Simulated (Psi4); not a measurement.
# Si2H4F2 (SMILES F[SiH2][SiH2]F) at M06-2X/6-31G(d) (spherical functions)

What is the energy change on altering one bond length of Si2H4F2 at M06-2X/6-31G* (spherical functions)? 

The results are computed with Psi4 1.11.

2 further runs of the same task are left out: 2 set aside as unsound or not needed.

### Step 1. The molecule

The species is Si2H4F2 (8 atoms), meant as a singlet with charge 0. SMILES: `F[SiH2][SiH2]F`. The shape is that of a PBE0-D4/def2-TZVP optimisation. This is one conformer, not always the lowest.

Bond lengths: F1–Si2 1.605 Å, Si2–Si3 2.350 Å, Si3–F4 1.605 Å, Si2–H5 1.485 Å, Si2–H6 1.487 Å, Si3–H7 1.487 Å, Si3–H8 1.485 Å. Some angles: F1–Si2–Si3 110.4°, Si2–Si3–F4 110.4°, F1–Si2–H5 108.0°, F1–Si2–H6 108.1°, Si3–Si2–H5 111.7°, Si3–Si2–H6 109.2°, Si2–Si3–H7 109.2°, Si2–Si3–H8 111.7°, F4–Si3–H7 108.1°, F4–Si3–H8 108.0°.

### Step 2. Energy and gradient at M06-2X/6-31G(d) (spherical functions)

The input, run.py:

```python
import psi4

psi4.set_memory(2200000000)
psi4.set_num_threads(1)
psi4.core.set_output_file('psi4.out', False)

mol = psi4.geometry("""
F     -1.934800     1.205800    -0.274500
Si    -0.357800     1.128100     0.012400
Si     0.358600    -1.109600     0.044100
F      0.281000    -1.742000    -1.428800
H      0.340100     1.914200    -1.037000
H     -0.099800     1.743700     1.341600
H      1.774800    -1.164000     0.495400
H     -0.477100    -1.941900     0.946800
symmetry c1
""")

psi4.set_options({
    'puream': True,
    'e_convergence': 1e-09,
    'd_convergence': 1e-08,
    'scf_type': 'pk',
    'dft_radial_points': 99,
    'dft_spherical_points': 590,
})

E, wfn = psi4.gradient('m06-2x/6-31G*', return_wfn=True)
psi4.oeprop(wfn, 'MAYER_INDICES', 'MULLIKEN_CHARGES', 'WIBERG_LOWDIN_INDICES', title='M06-2X')
print('gradient / Eh bohr^-1')
print(E.np.round(6))
print(f'energy = {wfn.energy():.10f} Eh')
```

On the command line:

```bash
$ python run.py
```

psi4.out, shortened:

```text
[...]
  Running in c1 symmetry.
[...]
  Nuclear repulsion =  221.605031983874795
[...]
  Multiplicity = 1
[...]
  Nalpha       = 25
  Nbeta        = 25
[...]
    Number of basis functions: 72
[...]
   @RKS iter   1:  -780.94547422373307   -6.93392e-01   5.44522e-03 DIIS/ADIIS
[...]
   @RKS iter  11:  -781.00265343921603    4.54747e-13   1.41060e-09 DIIS
[...]
    Orbital Energies [Eh]
    ---------------------
    Doubly Occupied:
       1A    -67.040761     2A    -67.040740     3A    -25.239269
       4A    -25.239254     5A     -5.587656     6A     -5.587604
       7A     -3.896706     8A     -3.896642     9A     -3.894545
      10A     -3.894457    11A     -3.894433    12A     -3.894078
      13A     -1.319790    14A     -1.319216    15A     -0.664724
      16A     -0.623732    17A     -0.536843    18A     -0.536051
      19A     -0.535374    20A     -0.528296    21A     -0.527756
      22A     -0.495260    23A     -0.411257    24A     -0.405866
      25A     -0.345394
[...]
  @RKS Final Energy:  -781.00265343921603
   => Energetics <=
    Nuclear Repulsion Energy =            221.6050319838747953
    One-Electron Energy =               -1525.4941987554775551
    Two-Electron Energy =                 553.4768081767081185
    DFT Exchange-Correlation Energy =     -30.5902948443214591
    Empirical Dispersion Energy =           0.0000000000000000
    VV10 Nonlocal Energy =                  0.0000000000000000
    Total Energy =                       -781.0026534392160329
[...]
 Multipole Moments:
 ------------------------------------------------------------------------------------
     Multipole            Electronic (a.u.)      Nuclear  (a.u.)        Total (a.u.)
 ------------------------------------------------------------------------------------
 L = 1.  Multiply by 2.5417464519 to convert [e a0] to [Debye]
 Dipole X            :         -3.0777174            3.5828033            0.5050858
 Dipole Y            :         -1.0316619            1.2010570            0.1693951
 Dipole Z            :         -3.2729558            3.8103377            0.5373819
 Magnitude           :                                                    0.7566939
[...]
  -Total Gradient:
     Atom            X                  Y                   Z
    ------   -----------------  -----------------  -----------------
       1        0.007446346879    -0.000027807243     0.001199870357
       2       -0.007735768933     0.001755210660    -0.001217880371
       3        0.000190684488    -0.004283175138    -0.006741443905
       4        0.000323988829     0.002620907591     0.007041366225
       5       -0.000153451862     0.001056955393    -0.001449622917
       6       -0.000585398083     0.000927362677     0.001352953991
       7        0.001618548408    -0.000581728731    -0.000254400544
       8       -0.001022061163    -0.001439886368     0.000157430819
[...]
  Mulliken Charges: (a.u.)
   Center  Symbol    Alpha    Beta     Spin     Total
       1     F     4.71080  4.71080  0.00000 -0.42160
       2    SI     6.69657  6.69657  0.00000  0.60685
       3    SI     6.69658  6.69658  0.00000  0.60684
       4     F     4.71080  4.71080  0.00000 -0.42161
       5     H     0.54288  0.54288  0.00000 -0.08575
       6     H     0.54975  0.54975  0.00000 -0.09950
       7     H     0.54975  0.54975  0.00000 -0.09950
       8     H     0.54287  0.54287  0.00000 -0.08574
   Total alpha = 25.00000, Total beta = 25.00000, Total charge = -0.00000
[...]
```

The script printed:

```text
gradient / Eh bohr^-1
[[ 7.446e-03 -2.800e-05  1.200e-03]
 [-7.736e-03  1.755e-03 -1.218e-03]
 [ 1.910e-04 -4.283e-03 -6.741e-03]
 [ 3.240e-04  2.621e-03  7.041e-03]
 [-1.530e-04  1.057e-03 -1.450e-03]
 [-5.850e-04  9.270e-04  1.353e-03]
 [ 1.619e-03 -5.820e-04 -2.540e-04]
 [-1.022e-03 -1.440e-03  1.570e-04]]
energy = -781.0026534392 Eh
```

Run time: 21 s. Hardware: 1 thread of Intel Xeon 6975P-C (Granite Rapids), shared host; peak memory 1.2 GiB.

### Step 3. The distorted shape: a single-point energy at M06-2X/6-31G(d) (spherical functions)

The input, calc.in:

```
memory 2200 MB

molecule system {
  0 1
  F
  Si 1 1.604767
  Si 2 2.349795 1 110.37254
  F 3 1.604801 2 110.37389 1 69.08474
  H 2 1.485348 1 108.04679 3 122.43957
  H 2 1.48738 5 109.31878 1 -117.38206
  H 3 1.487365 4 108.06599 2 -119.37581
  H 3 1.708 7 109.31945 4 117.36462
  units angstrom
  symmetry c1
  no_reorient
  no_com
}

set {
  basis 6-31G*
  puream true
  e_convergence 1e-09
  d_convergence 1e-08
  scf_type pk
  dft_radial_points 99
  dft_spherical_points 590
}

e_tot, wfn = energy("m06-2x", return_wfn=True)
```

On the command line:

```bash
$ psi4 calc.in calc.out -n 1
```

calc.out, shortened:

```text
[...]
  Running in c1 symmetry.
[...]
  Nuclear repulsion =  220.650980286012015
[...]
  Multiplicity = 1
[...]
  Nalpha       = 25
  Nbeta        = 25
[...]
    Number of basis functions: 72
[...]
   @RKS iter   1:  -780.93076350569652   -7.39916e-01   5.47032e-03 DIIS/ADIIS
[...]
   @RKS iter  11:  -780.98942396305154   -5.68434e-13   2.46814e-09 DIIS
[...]
    Orbital Energies [Eh]
    ---------------------
    Doubly Occupied:
       1A    -67.056096     2A    -67.044591     3A    -25.244425
       4A    -25.241211     5A     -5.599298     6A     -5.591289
       7A     -3.908383     8A     -3.906287     9A     -3.906032
      10A     -3.900314    11A     -3.898098    12A     -3.898015
      13A     -1.324103    14A     -1.321307    15A     -0.664761
      16A     -0.623977    17A     -0.539992    18A     -0.538794
      19A     -0.535833    20A     -0.530783    21A     -0.527777
      22A     -0.492336    23A     -0.411762    24A     -0.392644
      25A     -0.345574
[...]
  @RKS Final Energy:  -780.98942396305154
   => Energetics <=
    Nuclear Repulsion Energy =            220.6509802860120146
    One-Electron Energy =               -1523.4027489366208101
    Two-Electron Energy =                 552.3285665831623419
    DFT Exchange-Correlation Energy =     -30.5662218956052030
    Empirical Dispersion Energy =           0.0000000000000000
    VV10 Nonlocal Energy =                  0.0000000000000000
    Total Energy =                       -780.9894239630515358
[...]
 Multipole Moments:
 ------------------------------------------------------------------------------------
     Multipole            Electronic (a.u.)      Nuclear  (a.u.)        Total (a.u.)
 ------------------------------------------------------------------------------------
 L = 1.  Multiply by 2.5417464519 to convert [e a0] to [Debye]
 Dipole X            :          2.8677008           -3.1906186           -0.3229178
 Dipole Y            :         -1.1019210            1.4264470            0.3245261
 Dipole Z            :         -3.4197947            4.0585860            0.6387913
 Magnitude           :                                                    0.7859055
[...]
```

It took 20 s on 1 thread of Intel Xeon 6975P-C (Granite Rapids), shared host; peak memory 1.2 GiB.

### Step 4. Summary of results

Level: M06-2X/6-31G* (spherical functions).

| quantity | value |
| --- | --- |
| first shape: total energy | -781.00265 Eh |
| first shape: dipole moment | 1.92 D |
| first shape: HOMO energy | -9.40 eV |
| first shape: LUMO energy | 0.29 eV |
| first shape: HOMO–LUMO gap | 9.69 eV |
| first shape: largest force on an atom | 0.413 eV/Å |
| distorted shape: total energy | -780.98942 Eh |
| distorted shape: dipole moment | 2.00 D |
| distorted shape: HOMO energy | -9.40 eV |
| distorted shape: LUMO energy | 0.21 eV |
| distorted shape: HOMO–LUMO gap | 9.62 eV |
| energy change with the Si3–H8 bond stretched from 1.485 to 1.708 Å | 0.360 eV |

With the Si3–H8 bond stretched from 1.485 to 1.708 Å the energy rises by 0.36 eV (8.3 kcal/mol). The first shape isn't relaxed at this level, so the change isn't measured from a minimum. The largest force (first shape) is 0.41 eV/Å: the shape isn't a stationary point for this species at this level. Mulliken charges (first shape) run from -0.42 on F4 to +0.61 on Si2; they depend strongly on the basis.
